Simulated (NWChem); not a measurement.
# Atomisation of morpholine (C4H9NO)

```
N
H 1 1.0252
C 1 1.4594 2 110.93
H 3 1.1108 1 109.71 2 58.35
H 3 1.1237 4 107.59 1 123.67
C 1 1.4594 2 110.93 3 -123.98
H 6 1.1108 1 109.71 2 -58.35
H 6 1.1237 7 107.59 1 -123.67
C 3 1.5299 4 109.58 5 117.19
H 9 1.1090 3 110.97 4 -63.97
H 9 1.1191 10 108.60 3 -119.59
O 9 1.4208 10 106.79 11 -118.92
C 12 1.4208 9 111.06 10 -179.37
H 13 1.1090 12 106.79 9 179.37
H 13 1.1191 14 108.60 12 -118.92
```
Charge 0, spin multiplicity 1.

The numbers come from NWChem runs, not from measurements. The geometry was optimised at PBE/def2-SVP, with no frequency check, so it may be a saddle point. It is one conformer; others weren't searched.

Basis set: def2-SVP. The atomisation energy is electronic alone: no zero-point, thermal, spin-orbit or counterpoise terms. No value is extrapolated to the basis-set limit. Free atoms are single determinants with multiplicities C 3, O 3, N 4, H 2. Correlated methods freeze the same cores in atoms and molecule, 6 orbitals in all.

Costs are rough ratios of processor time within this set of runs, SCF included, with HF as 1. Costs are the molecule's.

B3LYP has NWChem's definition, with VWN1-RPA local correlation. The stability of the SCF solutions was not checked. Open-shell Hartree-Fock references start from PBE0 orbitals; any time given for them includes that run.

```
method       atomisation energy (kcal/mol)  relative cost
-----------  -----------------------------  -------------
BHandHLYP                           1388.4        under 3
PBE0                                1446.6        under 3
B3LYP                               1429.3        under 3
BLYP                                   ___        under 3
MP2                                 1374.9              3
LDA (SVWN5)                         1669.6        under 3
PBE                                 1473.9        under 3
BP86                                1482.4        under 3
HF                                     ___              1
```

Question: What belongs in the gaps?

Answer: 
- BLYP, atomisation energy (kcal/mol): 1424.2
- HF, atomisation energy (kcal/mol): 1037.1
